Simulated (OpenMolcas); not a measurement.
# A workflow on N

Wanted: a series of 9 runs (ROHF/def2-TZVP, CASSCF(5,4)/def2-TZVP, CASPT2(5,4)/def2-TZVP, CASPT2[IPEA 0](5,4)/def2-TZVP, SC-NEVPT2(5,4)/def2-TZVP, PC-NEVPT2(5,4)/def2-TZVP, MC-PDFT[tPBE](5,4)/def2-TZVP, MC-PDFT[ftPBE](5,4)/def2-TZVP, and more) of N. 

Program for the calculation: OpenMolcas 26.06.

**1. The energy at ROHF/def2-TZVP (run 1)**

Contents of geom.xyz:

```xyz
1

N      0.000000     0.000000     0.000000
```

Contents of step1.input:

```
&GATEWAY
BasLib=$CurrDir
Coord=geom.xyz
Basis=def2-TZVP
Group=NoSym
&SEWARD
&SCF
UHF
Spin=4
PrOrbitals=0
&RASSCF
FileOrb=$Project.UnaOrb
Spin=4
Nactel=3 0 0
Inactive=2
Ras2=3
OutOrbitals=Canonical
OrbListing=NoCore
```

The basis set def2-TZVP is read from a file made from the Basis Set Exchange's data (not shown).

Launch:

```sh
$ export MOLCAS_MEM=1860
$ pymolcas step1.input > step1.log
```

What it wrote:

```text
--- Start Module: gateway ---

                                              &GATEWAY

                       available to each process: 1.9 GB of memory, 1 thread

 Basis Set     1 Label: N.DEF2-TZVP
 Basis set is read from library:.
 basistype.tbl is not found

++    Symmetry information:
      ---------------------

                    Character Table for C1

                             E
                    a        1  x, y, xy, Rz, z, xz, Ry, yz, Rx, I
--

++    Basis set information:
      ----------------------

      Basis set label: N.DEF2-TZVP.........

      Electronic valence basis set:
      ------------------
      Associated Effective Charge   7.000000 au
      Associated Actual Charge      7.000000 au
      Nuclear Model: Point charge

      Shell  nPrim  nBasis  Cartesian Spherical Contaminant
         s      11       5        X
         p       6       3        X
         d       2       2                 X
         f       1       1                 X
--

++    Molecular structure info:
      -------------------------

                    ************************************************
                    **** Cartesian Coordinates / bohr, angstrom ****
                    ************************************************

     Center  Label                x              y              z                     x              y              z
        1      N1               0.000000       0.000000       0.000000              0.000000       0.000000       0.000000
--

            Nuclear Potential Energy              0.00000000 au

--- Stop Module: gateway /rc=_RC_ALL_IS_WELL_ ---

--- Start Module: seward ---

                                              &SEWARD

                       available to each process: 1.9 GB of memory, 1 thread

               SEWARD will generate:
                  Multipole Moment integrals up to order  2
                  Kinetic Energy integrals
                  Nuclear Attraction integrals (point charge)
                  One-Electron Hamiltonian integrals
                  Velocity integrals
                  Orbital angular momentum around (  0.0000   0.0000   0.0000 )
                  Velocity quadrupole around (  0.0000   0.0000   0.0000 )
                  Two-Electron Repulsion integrals

                   Integrals are discarded if absolute value <: 1.00E-14
                   Integral cutoff threshold is set to       <: 1.00E-16

            Nuclear Potential Energy              0.00000000 au

      Basis set specifications :
      Symmetry species         a
      Basis functions           31

--- Stop Module: seward /rc=_RC_ALL_IS_WELL_ ---

--- Start Module: scf ---

                                                &SCF

                       available to each process: 1.9 GB of memory, 1 thread

++    Input section:
      --------------

      Header of the integral files:

      Cartesian coordinates in angstrom:
      -----------------------------------------------------
      No.  Label        X            Y            Z
      -----------------------------------------------------
       1   N1         0.00000000   0.00000000   0.00000000
      -----------------------------------------------------
      Nuclear repulsion energy =    0.00000000
--

++    Orbital specifications:
      -----------------------

      Symmetry species               1
                                     a
      Frozen orbitals                0
      Start temperature = 0.500
      End temperature   = 0.010
      Temperature Factor= 0.460
      Deleted orbitals               0
      Total number of orbitals      31
      Number of basis functions     31
--

      Molecular charge                           0.000

++    Optimization specifications:
      ----------------------------

      SCF Algorithm: Conventional USCF
      D(i)-D(i-1) density differences are used
      Number of density matrices in core                 5
      Maximum number of NDDO SCF iterations            400
      Maximum number of HF SCF iterations              400
      Threshold for SCF energy change             1.00E-09
      Threshold for density matrix                1.00E-04
      Threshold for Fock matrix                   1.50E-04
      Threshold for linear dependence             1.00E-09
      Threshold at which DIIS is turned on        1.50E-01
      Maximum depth in the DIIS procedure                5
      Maximum depth in the BFGS Hessian update          30
      Threshold at which QNR/C2DIIS is turned on  7.50E-02
      Threshold for Norm(delta) (QNR/C2DIIS)      1.00E-03
      All orbitals punched on: UHFORB
--

      Input vectors read from INPORB
      Orbital file label: *Guess orbitals

++ Convergence information
                               UHF SCF        iterations: Energy and convergence statistics

[... 18 lines left out ...]
       Convergence after  10 Iterations
[... 3 lines left out ...]
 *                                             SCF/KS-DFT Program, Final results                                             *
 *                                                       Final Results                                                       *
[... 37 lines left out ...]
      Title: Natural orbitals
[... 66 lines left out ...]
      Dipole Moment (debye):
[... 30 lines left out ...]
      Nuclear repulsion energy =    0.00000000
[... 47 lines left out ...]
      RASSCF algorithm: Conventional
      Maximum number of macro iterations       200
      Maximum number of SX iterations          100
      Threshold for RASSCF energy            1.000E-08
      Threshold for max MO rotation          1.000E-01
      Threshold for max BLB element          1.000E-04
      Level shift parameter                  5.000E-01
      Make Quasi-Newton update
--

      The MO-coefficients are taken from the file:
      step1.UnaOrb
      Title:UHF natural orbitals

      Total molecular charge    0.00

      ************************************************************************************************************************
      *                                            Wave function control section                                             *
      ************************************************************************************************************************

                                         RASSCF iterations: Energy and convergence statistics
                                         ----------------------------------------------------

          iter iter root      energy       change     param      element    value   shift minimum  type update hh:mm:ss
 Nr of preliminary CI iterations:   1
        1   1    8    1   -54.39876928    0.00E+00  -9.00E-03    2   6 1 -1.94E-02*  0.00   0.00    SX    NO    0:00:00
        2   1    8    1   -54.39913974   -3.70E-04* -3.04E-03    2   6 1 -8.97E-03*  0.00   0.00    SX    NO    0:00:00
        3   1    7    1   -54.39917183   -3.21E-05* -1.10E-03    2   6 1 -9.54E-04*  0.00   0.00    SX    NO    0:00:00
        4   1    7    1   -54.39917498   -3.14E-06* -2.91E-04    2   6 1 -8.85E-04*  0.00   0.00    SX    NO    0:00:00
        5   1    6    1   -54.39917532   -3.48E-07* -1.12E-04    5   8 1 -1.07E-04*  0.00   0.82    QN   YES    0:00:00
        6   1    6    1   -54.39917537   -4.93E-08*  1.49E-05    2   6 1 -2.87E-05   0.00   1.12    QN   YES    0:00:00
        7   1    3    1   -54.39917537   -1.01E-09  -1.05E-06    2   6 1 -2.56E-06   0.00   1.04    QN   YES    0:00:00
      Convergence after  7 iterations
        8   1    3    1   -54.39917537   -2.98E-12  -1.05E-06    1   6 1  2.67E-07   0.00   1.04    QN   YES    0:00:00

      ************************************************************************************************************************
                                                      Wave function printout:
                       occupation of active orbitals, and spin coupling of open shells (u,d: Spin up or down)
      ************************************************************************************************************************

      Note: transformation to natural orbitals
      has been made, which may change the order of the CSFs.

      printout of CI-coefficients larger than  0.05 for root  1
      energy=     -54.399175
      conf/sym  111     Coeff  Weight
             1  uuu   1.00000 1.00000

      Natural orbitals and occupation numbers for root  1
      sym 1:   1.000000   1.000000   1.000000

      ************************************************************************************************************************
      *                                                    Final results                                                     *
      ************************************************************************************************************************

++    Final optimization conditions:
      ------------------------------

      Average CI energy                             -54.39917537
      RASSCF energy for state  1                    -54.39917537
      Super-CI energy                                -0.00000000
      RASSCF energy change                           -0.00000000
      Max change in MO coefficients              -1.474E-06
      Max non-diagonal density matrix element    -1.050E-06
      Maximum BLB matrix element                  2.670E-07
      (orbital pair   1,   6 in symmetry   1)
      Norm of electronic gradient            3.838E-07
--

      Final state energy(ies):
      ------------------------

::    RASSCF root number  1 Total energy:    -54.39917537

++    Molecular orbitals:
      -------------------

      All orbitals are eigenfunctions of the PT2 Fock matrix

      Molecular orbitals for symmetry species 1: a

      Orbital                 1         2         3         4         5
      Energy           -15.6287   -0.9448   -0.1799   -0.1799   -0.1799

     1 N1     1s         0.4491   -0.1071    0.0000   -0.0000    0.0000
[... 29 lines of this table left out ...]
    31 N1     4f3+      -0.0000   -0.0000    0.0000   -0.0000    0.0000
--

      Von Neumann Entropy (Root   1) =  1.50000

      Mulliken population analysis for root number:  1
      -----------------------------------------------

++    Molecular charges:
      ------------------

      Mulliken charges per centre and basis function type
      ---------------------------------------------------

                N1
      1s       4.0000
      2px      1.0000
      2pz      1.0000
      2py      1.0000
      3d2+     0.0000
      3d1+     0.0000
      3d0      0.0000
      3d1-     0.0000
      3d2-     0.0000
      4f3+     0.0000
      4f2+     0.0000
      4f1+     0.0000
      4f0      0.0000
      4f1-     0.0000
      4f2-     0.0000
      4f3-     0.0000
      Total    7.0000

      N-E     -0.0000

      Total electronic charge=    7.000000

      Total            charge=   -0.000000
--

      Expectation values of various properties for root number:  1
      -----------------------------------------------------------

++    Molecular properties:
      ---------------------

      Charge (e):
                      =   -0.0000
      Dipole Moment (debye):
      Origin of the operator (angstrom)=    0.0000    0.0000    0.0000
                   X= -1.3398E-16               Y=  3.3928E-16               Z=  1.8251E-16           Total=  4.0789E-16
      Quadrupole Moment (debye*angstrom):
      Origin of the operator (angstrom)=    0.0000    0.0000    0.0000
                  XX= -5.4071E+00              XY= -5.6435E-14              XZ= -2.6141E-13              YY= -5.4071E+00
                  YZ=  1.4735E-12              ZZ= -5.4071E+00
      In traceless form (debye*angstrom)
                  XX=  3.9940E-11              XY= -8.4652E-14              XZ= -3.9211E-13              YY= -1.2664E-11
                  YZ=  2.2103E-12              ZZ= -2.7276E-11
--

      Mulliken spin population analysis for root number:  1
      ---------------------------------------------------

++    Molecular charges:
      ------------------

      Mulliken spin population per centre and basis function type
      ---------------------------------------------------

                N1
      1s       0.0000
      2px      1.0000
      2pz      1.0000
      2py      1.0000
      3d2+     0.0000
      3d1+     0.0000
      3d0      0.0000
      3d1-     0.0000
      3d2-     0.0000
      4f3+     0.0000
      4f2+     0.0000
      4f1+     0.0000
      4f0     -0.0000
      4f1-     0.0000
      4f2-     0.0000
      4f3-     0.0000
      Total    3.0000

      Total electronic spin=    3.000000
--

      Canonical orbitals are written to the RASORB file
      Natural orbitals for root   1 are written to the RASORB.1 file
      Spin density orbitals for root   1 are written to the SPDORB.1 file

--- Stop Module: rasscf /rc=_RC_ALL_IS_WELL_ ---

.##################.
.# Happy landing! #.
.##################.

    Timing: Wall=2.85 User=2.28 System=0.56
```

Run time: 3.3 s. Hardware: 1 thread of Intel Xeon Platinum 8259CL at 2.50GHz (Skylake/Cascade Lake), shared host; peak memory 0.37 GiB.

**2. The N atom: the energy at CASSCF(5,4)/def2-TZVP (run 2)**

geom.xyz is that of step 1.

Contents of step2.input:

```
* N CASSCF
>>> EXPORT MOLCAS_PRINT=2

&GATEWAY
 BasLib
 $CurrDir
 Coord
 geom.xyz
 Basis
 def2-TZVP
 Group
 NoSym

&SEWARD

&RASSCF
 FileOrb
 $CurrDir/step1.RasOrb
 Spin
 4
 Nactel
 5 0 0
 Inactive
 1
 Ras2
 4
 OrbListing
 NoCore
```

The basis set def2-TZVP is read from a file made from the Basis Set Exchange's data (not shown).

Run the same way, it converges to -54.39918 Eh (log not shown).

Runs 3 to 8 aren't shown in full; the table further down has their settings and results.

**3. The N atom: a single-point energy at MRCI(5,4)/def2-TZVP (run 9)**

geom.xyz is that of step 2.

Contents of step9.inp:

```
&GATEWAY
BasLib=$CurrDir
Coord=geom.xyz
Basis=def2-TZVP
Group=NoSym
&SEWARD
&RASSCF
FileOrb=$CurrDir/step2.RasOrb
Spin=4
Nactel=5 0 0
Inactive=1
Ras2=4
OrbListing=NoCore
&MOTRA
LumOrb
Frozen=1
&GUGA
Electrons=5
Spin=4
Inactive=0
Active=4
CIAll=1
&MRCI
SDCI
```

The basis set def2-TZVP is read from a file made from the Basis Set Exchange's data (not shown).

Run the same way, it converges to -54.51341 Eh (log not shown).

**4. The series**

```csv
run,level,active rule,inactive,energy (Eh),dipole moment (D) of the reference,wall time
1,ROHF/def2-TZVP,–,–,-54.399175,0.00,3.3 s
2,"CASSCF(5,4)/def2-TZVP",full valence,1,-54.399175,0.00,2.3 s
3,"CASPT2(5,4)/def2-TZVP",full valence,1,-54.501604,0.00,2.4 s
4,"CASPT2[IPEA 0](5,4)/def2-TZVP",full valence,1,-54.509580,0.00,2.5 s
5,"SC-NEVPT2(5,4)/def2-TZVP",full valence,1,-54.495074,0.00,2.5 s
6,"PC-NEVPT2(5,4)/def2-TZVP",full valence,1,-54.495198,0.00,2.5 s
7,"MC-PDFT[tPBE](5,4)/def2-TZVP",full valence,1,-54.527981,0.00,2.6 s
8,"MC-PDFT[ftPBE](5,4)/def2-TZVP",full valence,1,-54.540283,0.00,2.6 s
9,"MRCI(5,4)/def2-TZVP",full valence,1,-54.513410,0.00,2.5 s
```

**5. What came out**

```
                                     quantity         value
                  N atom, run 9: total energy  -54.51341 Eh
N atom, run 9: dipole moment (CASSCF density)        0.00 D
```

Below the ROHF energy at the same shape and in the same basis (def2-TZVP): CASSCF(5,4) +0.0 mEh; CASPT2(5,4) -102.4 mEh; CASPT2[IPEA 0](5,4) -110.4 mEh; SC-NEVPT2(5,4) -95.9 mEh; PC-NEVPT2(5,4) -96.0 mEh; MRCI(5,4) -114.2 mEh. Active-space methods hold only the correlation inside their space unless a perturbation or CI step follows. All runs together took 23 s, the longest 3.3 s.
